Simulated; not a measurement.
# K2Ir: one candidate structure

Where does K2Ir go from the start given, anti-anatase type (I4_1/amd, No. 141)?

Method: DFT PBE, scalar-relativistic, plane waves, PAW.

## 1. The structure to begin with

It takes space group I4_1/amd (No. 141, tetragonal). Conventional cell: a = 5.243 Å, b = 5.243 Å, c = 13.180 Å, α = 90.00°, β = 90.00°, γ = 90.00°. K (site symmetry 2mm) is surrounded by 3 Ir at 2.68 to 2.72 Å. Ir (site symmetry -4m2) is surrounded by 6 K at 2.68 to 2.72 Å.

Structure file:

```cif
data_structure
_symmetry_space_group_name_H-M 'P 1'
_symmetry_Int_Tables_number 1
_cell_length_a 7.5612
_cell_length_b 7.5612
_cell_length_c 7.5612
_cell_angle_alpha 139.426
_cell_angle_beta 139.426
_cell_angle_gamma 58.726
_cell_volume 181.17
loop_
_atom_site_label
_atom_site_type_symbol
_atom_site_fract_x
_atom_site_fract_y
_atom_site_fract_z
_atom_site_occupancy
K1 K 0.20660 0.20660 0.00000 1
K2 K 0.95660 0.45660 0.50000 1
K3 K 0.54340 0.04340 0.50000 1
K4 K 0.79340 0.79340 0.00000 1
Ir1 Ir 0.00000 0.00000 0.00000 1
Ir2 Ir 0.75000 0.25000 0.50000 1
```

## 2. Quick check of gap, pressure and forces

Input file input.yaml:

```yaml
crystal:
  lattice:
    - [-2.6216677017, 2.6216677017, 6.5898405584]
    - [2.6216677017, -2.6216677017, 6.5898405584]
    - [2.6216677017, 2.6216677017, -6.5898405584]
  atoms:
    - { symbol: K, position: [0.2066, 0.2066, 0.0] }
    - { symbol: K, position: [0.9566, 0.4566, 0.5] }
    - { symbol: K, position: [0.5434, 0.0434, 0.5] }
    - { symbol: K, position: [0.7934, 0.7934, 0.0] }
    - { symbol: Ir, position: [0.0, 0.0, 0.0] }
    - { symbol: Ir, position: [0.75, 0.25, 0.5] }
basis:
  ecutwfc: 420
kpoints:
  mp_grid: { grid: [6, 6, 6] }
hamiltonian:
  xc: pbe
scf:
  occupations: { method: gaussian, width: 0.1 }
  lower_state_search: "off"
output:
  forces: true
  stress: true
  eigenvalues: true
```

Started as:

```
> dft run input.yaml --threads 1 --pin off --max-ram 2560MiB --backend cpu --events-out ev --progress --plain --runs-dir out
```

The log of the run, shortened:

```text
[...]
SCF converged after 9 iterations
Free energy (F): -30011.597759 eV
[...]
E sigma→0 (E₀):  -30011.566663 eV
Entropy (-TS):   -0.062194 eV (-10.366 meV/atom)
Fermi energy:    6.764690 eV
[...]
--- Forces (eV/Å), atoms counted from 1 ---
  atom   1  K      0.00000000     0.00000000     1.00148370
  atom   2  K      0.00000000    -0.00000000     1.00148370
  atom   3  K     -0.00000000     0.00000000    -1.00148370
  atom   4  K      0.00000000    -0.00000000    -1.00148370
  atom   5  Ir     0.00000000    -0.00000000     0.00000000
  atom   6  Ir     0.00000000    -0.00000000     0.00000000
[...]
--- Stress (GPa, compression-positive) ---
       10.448791      -0.000000       0.000000
       -0.000000      10.448791       0.000000
        0.000000       0.000000      13.414997
  P = ⅓ Tr σ = 11.4375 GPa (114.375 kbar)
--- Band table (eV; the first three rows and the last of 30) ---
[...]
```

Wall time 11 s (1 thread of Arm Neoverse V2, shared host); peak memory 0.48 GiB.

Read-out: pressure 11.4 GPa, largest force 1.00 eV/Å, gap on this mesh none (metal). With stress or forces this large, a rough relaxation on a coarse mesh goes ahead of the careful one.

[end of part 1 of 3]
